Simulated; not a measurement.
# In3Ru: the cost of one run

Computed with an electronic-structure code (DFT PBE, scalar-relativistic, plane waves, PAW, unless a step's input says otherwise).

## (1) Starting point

Symmetry: P6_3/mmc, No. 194, hexagonal system. Conventional cell: a = 6.399 Å, b = 6.399 Å, c = 5.136 Å, α = 90.00°, β = 90.00°, γ = 120.00°. Around In (site symmetry mm2) lie 4 Ru at 3.16 to 3.20 Å and 8 In at 3.17 to 3.21 Å. Ru (site symmetry -6m2) is surrounded by 12 In at 3.16 to 3.20 Å.

As a file:

```
CELL_PARAMETERS angstrom
6.39890 0.00000 0.00000
-3.19945 5.54161 0.00000
0.00000 0.00000 5.13610
ATOMIC_POSITIONS crystal
In 0.83300 0.66600 0.25000
In 0.16700 0.83300 0.75000
In 0.33400 0.16700 0.25000
In 0.16700 0.33400 0.75000
In 0.83300 0.16700 0.25000
In 0.66600 0.83300 0.75000
Ru 0.33333 0.66667 0.25000
Ru 0.66667 0.33333 0.75000
```

This is candidate A: Ni3Sn (D0_19) type (P6_3/mmc, No. 194).

(A quick probe on a coarse mesh, which set the mesh and smearing, is not shown.)

## (3) A loose first relaxation (candidate A)

The input, input.yaml:

```yaml
crystal:
  lattice:
    - [6.3988956574, 0.0, 0.0]
    - [-3.1994478287, 5.5416061954, 0.0]
    - [0.0, 0.0, 5.1361010655]
  atoms:
    - { symbol: In, position: [0.833, 0.666, 0.25] }
    - { symbol: In, position: [0.167, 0.833, 0.75] }
    - { symbol: In, position: [0.334, 0.167, 0.25] }
    - { symbol: In, position: [0.167, 0.334, 0.75] }
    - { symbol: In, position: [0.833, 0.167, 0.25] }
    - { symbol: In, position: [0.666, 0.833, 0.75] }
    - { symbol: Ru, position: [0.3333333333, 0.6666666667, 0.25] }
    - { symbol: Ru, position: [0.6666666667, 0.3333333333, 0.75] }
basis:
  ecutwfc: 420
kpoints:
  mp_grid: { grid: [3, 3, 4] }
hamiltonian:
  xc: pbe
scf:
  occupations: { method: gaussian, width: 0.1 }
  lower_state_search: "off"
output:
  forces: true
  stress: true
  eigenvalues: true
relax:
  adjacent_minimum: "off"
  f_tol: 0.04
  max_steps: 70
  cell: { stress_tol: 0.4 }
```

Run with:

```
$ dft run input.yaml --threads 1 --pin off --max-ram 2560MiB --backend cpu --events-out ev --progress --plain --runs-dir out
```

What time and memory should one allow on 1 thread of Intel Xeon at 2.80GHz (Skylake/Cascade Lake), shared host?

About 39 s, with a peak of 0.53 GiB.
